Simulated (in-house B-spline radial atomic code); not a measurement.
**Og⁹⁴⁺: ionisation energy by several methods**


Program: in-house B-spline radial atomic code version 1. Level of theory: non-relativistic, several functionals, spin-polarised, exact exchange averaged over the configuration; spherical all-electron atom at the radial basis limit. These are calculated values, not measurements, unless marked.

**1. The system**

* element: oganesson (Z = 118)
* charge: +94
* electrons: 24
* configuration: [Ar] 3d6
* nucleus: point

The outer shells:

[Ar] 3d6
```
[Ar] core
3d [↑↓][↑ ][↑ ][↑ ][↑ ]
```

Where spins are not typed, each open shell is filled with up spins first.

The configuration is taken from the isoelectronic series, and need not be the lowest at this charge.

**2. r2SCAN0, a global hybrid**

The run's settings:

```ini
Z = 118
electrons = 24.0
configuration = [Ar] 3d6
hamiltonian = nr
method = r2scan0
spin_polarised = True
exact_exchange = averaged over the configuration
```

Launch:

```sh
> python run_scf.py task.json out
```

task.json lists these runs, among others, and the program works through them in turn.

Main fields of the result record, rounded:

```text
{
  "status": "converged",
  "scf [iteration, energy, orbital gradient]": [
    [1, -35392.5779242, 0.299],
    [2, -35392.582868, 0.00212],
    [3, -35392.5828684, 0.00105],
    [4, -35392.5828685, 0.000526],
    [5, -35392.5828685, 1.2e-05],
    [6, -35392.5828685, 5.03e-07]
  ],
  "energy [hartree]": {"total": -35392.5828685, "kinetic": 35391.2482115, "nuclear": -73937.3385184, "coulomb": 3480.68588044, "exact_exchange": -80.7613817641, "xc": -246.417060284},
  "orbitals [hartree, bohr; first row names the columns]": [
    ["name", "occ", "eps", "<r>", "<r^2>", "<1/r>", "r_max", "density_at_nucleus", "spin_orbit_zeta"],
    ["1s up", 1.0, -6502.9135, 0.012793, 0.00021853, 117.44, 0.0085024, 518030.0, "-"],
    ["1s down", 1.0, -6502.8874, 0.012793, 0.00021852, 117.44, 0.0085023, 518040.0, "-"],
    ["2s up", 1.0, -1428.6822, 0.052796, 0.0032596, 28.296, 0.045576, 60097.0, "-"],
    ["2s down", 1.0, -1426.4228, 0.052752, 0.0032542, 28.326, 0.045549, 60230.0, "-"],
    ["2p up", 3.0, -1402.2446, 0.044409, 0.0023782, 28.302, 0.035182, "-", 190.2],
    ["2p down", 3.0, -1400.499, 0.044356, 0.0023722, 28.331, 0.035153, "-", 190.67],
    ["3s up", 1.0, -578.02863, 0.12445, 0.017588, 11.893, 0.1187, 15898.0, "-"],
    ["3s down", 1.0, -576.49147, 0.12465, 0.017639, 11.859, 0.1188, 15789.0, "-"],
    ["3p up", 3.0, -566.22664, 0.11695, 0.01575, 11.845, 0.11045, "-", 49.655],
    ["3p down", 3.0, -564.28164, 0.11719, 0.01581, 11.806, 0.11058, "-", 49.244],
    ["3d up", 5.0, -546.15973, 0.10003, 0.011507, 11.751, 0.084782, "-", 8.7628],
    ["3d down", 1.0, -543.85824, 0.10022, 0.011555, 11.734, 0.084865, "-", 8.7382]
  ],
  "sum_r [bohr^k]": {"-1": 626.5876, "1": 1.94929, "2": 0.2202008},
  "density_at_nucleus [bohr^-3]": 1188083.0,
  "spin_density_at_nucleus [bohr^-3]": -31.031,
  "mass_velocity [hartree]": -16623.22,
  "darwin [hartree]": 11726.79,
  "ionisation_energy [hartree]": 546.858402
}
```

It took 0.14 s on 1 thread, shared host.

The run also solves the next ion with the same method; the record keeps the difference, ionisation_energy. Meta-GGA runs start from a PBE run whose iterations are not counted.

**3. PBE0, a global hybrid**

The settings differ from step 2 so:

```diff
@@ -4,3 +4,3 @@
 hamiltonian = nr
-method = r2scan0
+method = pbe0
 spin_polarised = True
```

Result record:

```text
{
  "status": "converged",
  "iterations": 7,
  "energy [hartree]": {"total": -35391.7336502, "kinetic": 35390.4161115, "nuclear": -73936.564887, "coulomb": 3480.73268659, "exact_exchange": -80.7573406242, "xc": -245.560220683},
  "orbitals [hartree, bohr; first row names the columns]": [
    ["name", "occ", "eps", "<r>"],
    ["1s up", 1.0, -6499.3889, 0.012792],
    ["1s down", 1.0, -6499.3535, 0.012792],
    ["2s up", 1.0, -1426.947, 0.052798],
    ["2s down", 1.0, -1425.16, 0.052764],
    ["2p up", 3.0, -1400.8151, 0.044403],
    ["2p down", 3.0, -1399.3765, 0.04436],
    ["3s up", 1.0, -577.29052, 0.12451],
    ["3s down", 1.0, -575.92388, 0.12468],
    ["3p up", 3.0, -565.64751, 0.11698],
    ["3p down", 3.0, -563.96805, 0.11717],
    ["3d up", 5.0, -545.80352, 0.10001],
    ["3d down", 1.0, -543.95854, 0.10016]
  ],
  "sum_r [bohr^k]": {"-1": 626.5811, "1": 1.949299, "2": 0.2202194},
  "ionisation_energy [hartree]": 547.024357
}
```

Wall time 0.19 s (1 thread, shared host).

**4. B97-1, a global hybrid**

The settings differ from step 3 so:

```diff
@@ -4,3 +4,3 @@
 hamiltonian = nr
-method = pbe0
+method = b97_1
 spin_polarised = True
```

Result record:

```text
{
  "status": "converged",
  "iterations": 7,
  "energy [hartree]": {"total": -35391.6585563, "kinetic": 35389.7036269, "nuclear": -73935.8794529, "coulomb": 3480.94090963, "exact_exchange": -67.836217481, "xc": -258.587422402},
  "orbitals [hartree, bohr; first row names the columns]": [
    ["name", "occ", "eps", "<r>"],
    ["1s up", 1.0, -6497.8651, 0.012792],
    ["1s down", 1.0, -6497.8295, 0.012792],
    ["2s up", 1.0, -1426.3844, 0.0528],
    ["2s down", 1.0, -1424.6527, 0.052767],
    ["2p up", 3.0, -1400.2914, 0.044404],
    ["2p down", 3.0, -1398.9237, 0.044363],
    ["3s up", 1.0, -577.03373, 0.12451],
    ["3s down", 1.0, -575.73699, 0.12467],
    ["3p up", 3.0, -565.42237, 0.11697],
    ["3p down", 3.0, -563.8314, 0.11716],
    ["3d up", 5.0, -545.63219, 0.10001],
    ["3d down", 1.0, -543.80488, 0.10016]
  ],
  "sum_r [bohr^k]": {"-1": 626.5752, "1": 1.94925, "2": 0.2202025},
  "ionisation_energy [hartree]": 547.033623
}
```

It took 0.1 s on 1 thread, shared host.

**5. Results**

| method | rung | total energy (hartree) | ΔSCF (eV) | −ε highest (eV) |
| --- | --- | --- | --- | --- |
| r2SCAN0 | global hybrid | -35392.5829 | 14880.8 | 14799.1 (3d down) |
| PBE0 | global hybrid | -35391.7337 | 14885.3 | 14801.9 (3d down) |
| B97-1 | global hybrid | -35391.6586 | 14885.5 | 14797.7 (3d down) |

For the ionisation energy the methods span 4.8 eV, from r2SCAN0 (14880.8 eV) to B97-1 (14885.5 eV), which is 0.032 % of the mean. No tabulated value is at hand. Relativistic terms that a run leaves out are large in so heavy an atom.

What each method cost (CPU seconds, one thread, shared host; runs marked * also made radial tables):

| method | CPU time |
| --- | --- |
| B97-1 | 0.1 s |
| r2SCAN0 | 0.14 s |
| PBE0 | 0.18 s |
